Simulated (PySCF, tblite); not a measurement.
# C3H7FGeO2: geometry, infrared bands and NMR shifts

Aim: predict the infrared bands and NMR shifts of C3H7FGeO2 (`FC[C@@H]1C[O][GeH2][O]1`).

The runs use tblite 0.8.0 and PySCF 2.14.0, with density-fitted response routines of our own; the level of theory stands in each step. All values are computed, except where a source is named. Atoms are numbered from 0 throughout.

**1. Starting geometry**

14 atoms, charge 0, multiplicity 1; geometry from: force field or distance geometry start.

Bonds of the start (Å): F0–C1 1.39, C1–C2 1.54, C2–C3 1.49, C3–O4 1.38, O4–Ge5 1.79, Ge5–O6 1.80, O6–C2 1.40, C1–H7 1.09, C1–H8 1.09, C2–H9 1.11, C3–H10 1.09, C3–H11 1.12, Ge5–H12 1.57, Ge5–H13 1.53.

**2. Geometry optimisation with GFN2-xTB**

Job settings and geometry (Å):

```
{"job": {"kind": "relax", "xc": "GFN2-xTB", "basis": "xTB"}, "charge": 0, "multiplicity": 1}
F     -2.250100     0.407700     1.312000
C     -1.872300    -0.272400     0.158000
C     -0.335100    -0.291800     0.217400
C      0.238500     1.083600     0.208100
O      1.617400     0.983900     0.229300
Ge     1.894700    -0.525100    -0.693100
O      0.165800    -0.998500    -0.883300
H     -2.193400    -1.314400     0.170800
H     -2.239100     0.296800    -0.702100
H     -0.070800    -0.800000     1.168800
H     -0.155200     1.742600    -0.563400
H     -0.041600     1.540200     1.193400
H      2.672200    -1.540900     0.213800
H      2.568400    -0.312200    -2.052000
```

Launch:

```bash
$ OMP_NUM_THREADS=1 python probes_run.py task.json out
```

One launch serves the whole session: the jobs run in the order shown.

Log:

```text
step      E/eV     max force
  0    -674.86012    2.993
  1    -675.05157    1.038
  2    -675.12425    0.833
  3    -675.18170    0.465
  4    -675.19772    0.301
  5    -675.21354    0.337
  6    -675.22350    0.324
  7    -675.23568    0.275
  8    -675.24286    0.213
  9    -675.24731    0.194
 10    -675.25122    0.183
 11    -675.25626    0.255
 12    -675.26244    0.316
 13    -675.26892    0.255
 14    -675.27465    0.150
 15    -675.28014    0.209
 16    -675.28701    0.346
 17    -675.29518    0.401
 18    -675.30217    0.309
 19    -675.30715    0.181
 20    -675.31198    0.264
 21    -675.31792    0.332
 22    -675.32440    0.305
 23    -675.32995    0.184
 24    -675.33376    0.159
 25    -675.33654    0.157
 26    -675.33968    0.152
 27    -675.34282    0.126
 28    -675.34492    0.101
 29    -675.34596    0.092
 30    -675.34672    0.074
 31    -675.34745    0.064
 32    -675.34810    0.063
 33    -675.34873    0.064
 34    -675.34936    0.051
 35    -675.34991    0.058
 36    -675.35036    0.057
 37    -675.35077    0.046
 38    -675.35114    0.050
 39    -675.35155    0.047
 40    -675.35201    0.057
 41    -675.35242    0.051
 42    -675.35275    0.048
 43    -675.35303    0.043
 44    -675.35328    0.053
 45    -675.35348    0.042
 46    -675.35362    0.029
 47    -675.35372    0.029
 48    -675.35385    0.037
 49    -675.35403    0.049
 50    -675.35423    0.044
 51    -675.35442    0.034
 52    -675.35461    0.033
 53    -675.35487    0.054
 54    -675.35528    0.073
 55    -675.35584    0.074
 56    -675.35645    0.062
 57    -675.35694    0.053
 58    -675.35723    0.037
 59    -675.35740    0.032
 60    -675.35754    0.033
 61    -675.35766    0.028
 62    -675.35776    0.029
 63    -675.35788    0.037
 64    -675.35801    0.034
 65    -675.35816    0.028
 66    -675.35827    0.029
 67    -675.35835    0.025
 68    -675.35840    0.020
 69    -675.35845    0.017
 70    -675.35849    0.019
 71    -675.35852    0.016
 72    -675.35854    0.013
 73    -675.35856    0.014
 74    -675.35858    0.013
 75    -675.35861    0.013
 76    -675.35863    0.013
 77    -675.35865    0.012
 78    -675.35867    0.012
 79    -675.35869    0.012
 80    -675.35871    0.014
 81    -675.35873    0.014
 82    -675.35876    0.014
 83    -675.35878    0.013
 84    -675.35881    0.012
 85    -675.35883    0.014
 86    -675.35885    0.009
```

Along the way: (not every step is listed)

```csv
step,energy from step 0 (eV),largest force (eV/Å)
0,0.0000,2.9934
1,-0.1914,1.0379
2,-0.2641,0.8334
3,-0.3216,0.4648
4,-0.3376,0.3015
5,-0.3534,0.3370
6,-0.3634,0.3237
7,-0.3756,0.2750
8,-0.3827,0.2127
15,-0.4200,0.2086
22,-0.4643,0.3050
29,-0.4858,0.0920
36,-0.4902,0.0566
43,-0.4929,0.0430
50,-0.4941,0.0444
57,-0.4968,0.0526
64,-0.4979,0.0344
71,-0.4984,0.0162
78,-0.4985,0.0116
81,-0.4986,0.0137
82,-0.4986,0.0138
83,-0.4987,0.0134
84,-0.4987,0.0121
85,-0.4987,0.0141
86,-0.4987,0.0091
```

Distances of close pairs at the start and the end, largest changes first:

```
   bond  before (Å)  after (Å)  change (Å)
Ge5–H12       1.568      1.502      -0.066
  C2–C3       1.490      1.543      +0.053
 C3–H11       1.121      1.091      -0.030
  C3–O4       1.383      1.412      +0.029
Ge5–H13       1.532      1.506      -0.026
 Ge5–O6       1.803      1.777      -0.025
 O4–Ge5       1.790      1.769      -0.022
  F0–C1       1.392      1.371      -0.021
```

The next job starts from the end point, and lists it.

**3. Vibrational analysis with GFN2-xTB**

Job settings and geometry (Å):

```
{"job": {"kind": "ir", "xc": "GFN2-xTB", "basis": "xTB"}, "charge": 0, "multiplicity": 1}
F     -2.558050     0.514824     0.891061
C     -1.835506    -0.266919     0.027868
C     -0.375679    -0.313425     0.466037
C      0.277623     1.084303     0.427762
O      1.644725     0.951102     0.100802
Ge     1.944035    -0.553455    -0.779431
O      0.319142    -1.172214    -0.411056
H     -2.274463    -1.268579     0.043374
H     -1.929517     0.169400    -0.971937
H     -0.323477    -0.714776     1.485787
H     -0.223694     1.703032    -0.323884
H      0.203943     1.575394     1.399466
H      3.053421    -1.310841    -0.106738
H      2.076820    -0.398318    -2.271278
```

Log:

```text
mode    cm-1     km/mol
  1      49.8      0.32
  2      86.3      4.82
  3     132.0     11.36
  4     207.9     13.35
  5     293.2     27.27
  6     416.7     37.15
  7     438.7      4.59
  8     458.4     14.99
  9     531.7     97.32
 10     539.4     71.27
 11     581.6      1.73
 12     607.4     55.97
 13     660.0    138.93
 14     797.5    182.59
 15     861.5      7.27
 16     930.9     10.71
 17    1046.7     16.67
 18    1051.9    153.20
 19    1081.4      1.69
 20    1088.2    117.23
 21    1107.9     24.65
 22    1177.5      2.66
 23    1208.0      5.38
 24    1272.8      5.08
 25    1281.7      8.55
 26    1316.7      0.41
 27    1333.4      1.88
 28    1446.2      2.06
 29    1479.6      0.97
 30    1921.8    139.80
 31    1960.2    494.32
 32    2898.1     28.75
 33    2919.6     50.04
 34    2948.3     41.57
 35    2964.5     17.77
 36    2976.7     31.87
```

Which atoms move in the most intense modes:

| cm⁻¹ | km/mol | atoms |
| --- | --- | --- |
| 532 | 97.3 | H12 43 %, H13 42 % |
| 539 | 71.3 | O4 40 %, O6 26 % |
| 660 | 138.9 | H13 21 %, H12 20 %, O4 12 %, C2 11 % |
| 798 | 182.6 | H12 49 %, H13 49 % |
| 1052 | 153.2 | C1 43 %, F0 30 % |
| 1088 | 117.2 | C2 49 %, O6 22 %, C3 12 % |
| 1922 | 139.8 | H13 82 %, H12 17 % |
| 1960 | 494.3 | H12 81 %, H13 17 % |

**4. Nuclear shieldings: PBE0/pcSseg-1**

The job, as its differences from that of step 3:

```diff
@@ -1,2 +1,2 @@
-{"job": {"kind": "ir", "xc": "GFN2-xTB", "basis": "xTB"}, "charge": 0, "multiplicity": 1}
+{"job": {"kind": "nmr", "xc": "PBE0", "basis": "pcSseg-1"}, "charge": 0, "multiplicity": 1}
 F     -2.558050     0.514824     0.891061
```

With the program's defaults for keys left out, this is: GIAO PBE0/pcSseg-1 NMR shielding, non-relativistic, gas phase.

Log:

```text
coarse grid: 55920 points
cycle   1  E = -2444.7096990389  dE =  3.643e-01  |g| = 1.314e+00  |ddm| = 3.441e+00
cycle   2  E = -2444.3770177386  dE =  3.327e-01  |g| = 1.884e+00  |ddm| = 2.026e+00
cycle   3  E = -2444.9150461196  dE = -5.380e-01  |g| = 2.124e-01  |ddm| = 1.450e+00
cycle   4  E = -2444.9219037130  dE = -6.858e-03  |g| = 7.950e-02  |ddm| = 1.729e-01
cycle   5  E = -2444.9226331841  dE = -7.295e-04  |g| = 1.455e-02  |ddm| = 5.679e-02
cycle   6  E = -2444.9226605967  dE = -2.741e-05  |g| = 6.159e-03  |ddm| = 1.139e-02
cycle   7  E = -2444.9226658906  dE = -5.294e-06  |g| = 1.191e-03  |ddm| = 4.258e-03
final grid: 118288 points
cycle   8  E = -2444.9226898911  dE =  4.219e-07  |g| = 2.044e-03  |ddm| = 2.638e-03
cycle   9  E = -2444.9226882918  dE =  1.599e-06  |g| = 3.636e-03  |ddm| = 3.923e-03
cycle  10  E = -2444.9226906299  dE = -2.338e-06  |g| = 1.133e-04  |ddm| = 2.523e-03
cycle  11  E = -2444.9226906324  dE = -2.467e-09  |g| = 2.139e-05  |ddm| = 9.173e-05
cycle  12  E = -2444.9226906325  dE = -8.231e-11  |g| = 6.223e-06  |ddm| = 1.550e-05
converged SCF energy = -2444.9226906325

GIAO shielding tensors (ppm)
atom      isotropic    diamagn.    paramagn.     s11        s22        s33       span
  0 F      434.209     471.319     -37.110    397.097    435.089    470.440     73.343
  1 C       96.457     242.681    -146.224     64.802     79.672    144.896     80.094
  2 C      110.827     245.525    -134.698     80.491     98.958    153.033     72.543
  3 C      111.051     245.714    -134.663     79.144    103.705    150.306     71.162
  4 O      304.056     401.029     -96.973    250.321    280.106    381.741    131.420
  5 Ge    1259.319    2756.759   -1497.440   1207.250   1213.306   1357.402    150.152
  6 O      298.236     402.387    -104.152    242.432    283.251    369.023    126.592
  7 H       26.521      28.274      -1.754     22.058     28.041     29.463      7.405
  8 H       27.371      29.416      -2.045     23.676     28.972     29.464      5.788
  9 H       27.435      30.784      -3.348     23.397     25.489     33.421     10.024
 10 H       27.934      30.757      -2.823     22.178     27.345     34.278     12.100
 11 H       27.031      29.514      -2.483     22.200     26.868     32.025      9.824
 12 H       25.999      28.046      -2.046     19.568     19.750     38.679     19.110
 13 H       26.023      28.270      -2.247     19.395     20.212     38.463     19.069
```

Wall time 37 s (1 thread of Intel Xeon Platinum 8375C at 2.90GHz, shared host); peak memory 0.75 GiB.

Shifts follow as δ = σ(reference) − σ, with reference shieldings (ppm) from runs at the same level and on the same kind of geometry: ¹H TMS 31.72, ¹³C TMS 186.9, ¹⁹F CFCl3 170.9, ¹⁷O H2O 336.1, ⁷³Ge GeMe4 1331. The references are single molecules in the gas phase, so shifts against H2O, NH3, PH3, H3PO4 or CFCl3 are not on the usual liquid scales and can be off by tens of ppm.

| atoms | environment | σ (ppm) | δ (ppm) |
| --- | --- | --- | --- |
| C1 | sp3 CH2 bonded to F | 96.5 | 90.5 |
| C2 | sp3 CH bonded to O | 110.8 | 76.1 |
| C3 | sp3 CH2 bonded to O | 111.1 | 75.9 |
| H12 | hydrogen on a germanium bonded to 2 O, in a 5-membered ring | 26.00 | 5.72 |
| H13 | hydrogen on a germanium bonded to 2 O, in a 5-membered ring | 26.02 | 5.69 |
| H7 | hydrogen on an sp3 CH2 bonded to F | 26.52 | 5.20 |
| H11 | hydrogen on an sp3 CH2 bonded to O | 27.03 | 4.69 |
| H8 | hydrogen on an sp3 CH2 bonded to F | 27.37 | 4.35 |
| H9 | hydrogen on an sp3 CH bonded to O | 27.44 | 4.28 |
| H10 | hydrogen on an sp3 CH2 bonded to O | 27.93 | 3.78 |
| F0 | fluorine on an sp3 carbon | 434.2 | -263.3 |
| O6 | oxygen bonded to C, Ge, in a 5-membered ring | 298.2 | 37.8 |
| O4 | oxygen bonded to C, Ge, in a 5-membered ring | 304.1 | 32.0 |
| Ge5 | germanium bonded to 2 O, 2 H, in a 5-membered ring | 1259 | 72 |

Charges from the same density, by scheme (e):

```csv
atoms,Mulliken,IAO,Hirshfeld,ESP fit
F0,-0.34,-0.33,-0.12,-0.23
C1,0.21,0.04,0.02,-0.09
C2,-0.03,0.06,0.02,0.27
C3,0.15,-0.07,-0.01,0.04
O4,-0.71,-0.62,-0.26,-0.52
Ge5,0.92,1.07,0.51,0.84
O6,-0.71,-0.63,-0.26,-0.58
```

Mayer bond orders: F0–C1 0.89, C1–C2 1.02, C2–C3 0.98, C3–O4 0.89, O4–Ge5 0.85, Ge5–O6 0.82, O6–C2 0.88.

Ring of atoms C2, C3, O4, Ge5, O6: NICS(0) -8.4, NICS(1) -3.0, NICS(1)zz -5.5 ppm (means of both faces).

The fields below are evaluated on a grid from the run's orbitals.

Frontier orbitals at PBE0/pcSseg-1, with the share of their density that lies nearest to each atom:

```
orbital  energy (eV)                                                     lies on
   HOMO        -7.87                   O4 38 %; O6 24 %; H9, H10 about 10 % each
   LUMO         0.02  Ge5 30 %; H12, H13 about 20 % each; O4, O6 about 11 % each
```

ELF in a plane through or near 7 of the atoms.

Ten even steps from ' ' (0.00) to '@' (1.00):
```
                                                        
                                                        
                                                        
                          ::++**::                      
                  ::..    ##@@@@%%::                    
              ..==####::..@@@@@@@@::                    
              ::**%%%%**==##@@@@**      ..              
              ..++##++####::::==..  ::**##==..          
              ..--##%%**==**##%%::  --%%%%##==..        
        ::----......--....##%%##++--==##**%%**--        
      ..--++++..****..--==++====@@++::######++--        
        ::==++::****..%%####**++%%..::++::::..          
        ..::==::....==##==##**..--**@@@@--              
            ........::**%%%%##    @@@@@@@@--            
                    ..==****++    %%@@@@@@--            
                        ....      ..++++..              
                                                        
                                                        
                                                        
                                                        
```
The map spans 11.4 Å across and 9.3 Å up, centred on the molecule. Atoms in the plane (x, y in Å): F0 (2.7, 0.3), C1 (1.7, -0.6), C3 (0.0, 1.2), O4 (-1.5, 1.2), Ge5 (-2.1, -0.4), O6 (-0.5, -1.1), H7 (2.1, -1.6).

log10 of the density (e/Å³) in the same plane.

Values, 10 rows by 14 columns:
```
-4.0 -4.0 -4.0 -4.0 -4.0 -4.0 -4.0 -4.0 -4.0 -4.0 -4.0 -4.0 -4.0 -4.0
-4.0 -4.0 -4.0 -4.0 -4.0 -3.6 -2.9 -2.6 -2.9 -3.8 -4.0 -4.0 -4.0 -4.0
-4.0 -4.0 -4.0 -3.5 -2.1 -1.6 -1.5 -1.0 -1.5 -2.8 -4.0 -4.0 -4.0 -4.0
-4.0 -4.0 -3.3 -2.2 -0.7  0.3 -0.2  0.3 -0.7 -1.9 -1.6 -2.4 -4.0 -4.0
-4.0 -3.2 -2.2 -1.4 -0.4  0.4 -0.1  0.3 -0.6 -0.5  0.7 -0.8 -2.3 -4.0
-4.0 -2.7 -1.5 -0.5  1.8  0.2 -0.2  0.1  0.2  0.2  0.4 -0.9 -2.4 -4.0
-4.0 -2.9 -1.7 -0.9 -0.2 -0.2  1.2  0.0 -0.4  0.3 -0.7 -2.1 -3.4 -4.0
-4.0 -3.6 -2.7 -2.1 -1.8 -1.4 -0.7 -1.1 -1.6 -0.8 -1.4 -2.8 -3.9 -4.0
-4.0 -4.0 -3.9 -3.5 -3.3 -3.2 -2.8 -3.1 -3.2 -2.7 -3.0 -3.9 -4.0 -4.0
-4.0 -4.0 -4.0 -4.0 -4.0 -4.0 -4.0 -4.0 -4.0 -4.0 -4.0 -4.0 -4.0 -4.0
```
The map spans 11.4 Å across and 9.3 Å up, centred on the molecule. Atoms in the plane (x, y in Å): F0 (2.7, 0.3), C1 (1.7, -0.6), C3 (0.0, 1.2), O4 (-1.5, 1.2), Ge5 (-2.1, -0.4), O6 (-0.5, -1.1), H7 (2.1, -1.6).

On the surface of density 0.002 e/bohr³ the electrostatic potential runs from -1.37 V near O4 to 1.98 V near Ge5.

**5. Results**

```
                                 quantity                                         value
strongest single infrared mode (GFN2-xTB)                         1960 cm⁻¹, 494 km/mol
             zero-point energy (GFN2-xTB)                                 60.1 kcal/mol
   ¹³C shifts against TMS (PBE0/pcSseg-1)                          90.5, 76.1, 75.9 ppm
    ¹H shifts against TMS (PBE0/pcSseg-1)  5.72, 5.69, 5.20, 4.69, 4.35, 4.28, 3.78 ppm
 ¹⁹F shifts against CFCl3 (PBE0/pcSseg-1)                                    -263.3 ppm
   ¹⁷O shifts against H2O (PBE0/pcSseg-1)                                37.8, 32.0 ppm
⁷³Ge shifts against GeMe4 (PBE0/pcSseg-1)                                        72 ppm
    surface potential, least and greatest                            -1.37 V and 1.98 V
```

In words: The optimisation took 86 steps and gained 0.499 eV; among the close pairs (by a distance rule), Ge5–H12 changed most, from 1.568 to 1.502 Å. No mode is imaginary among the 36: a minimum at this level. The strongest single mode, at 1960 cm⁻¹, moves mainly H12. Unscaled tight-binding wavenumbers are off by several per cent, some by more. Its intensities can rank the bands wrongly. The most deshielded carbon is C1 (sp3 CH2 bonded to F), at 90.5 ppm: deshielded by the electronegative neighbour. At PBE0/pcSseg-1: The widest tensor belongs to Ge5: span 150 ppm, with a paramagnetic part of -1497 ppm. Spin-orbit coupling is left out, which matters for shieldings and couplings at and beside the heavy atoms.
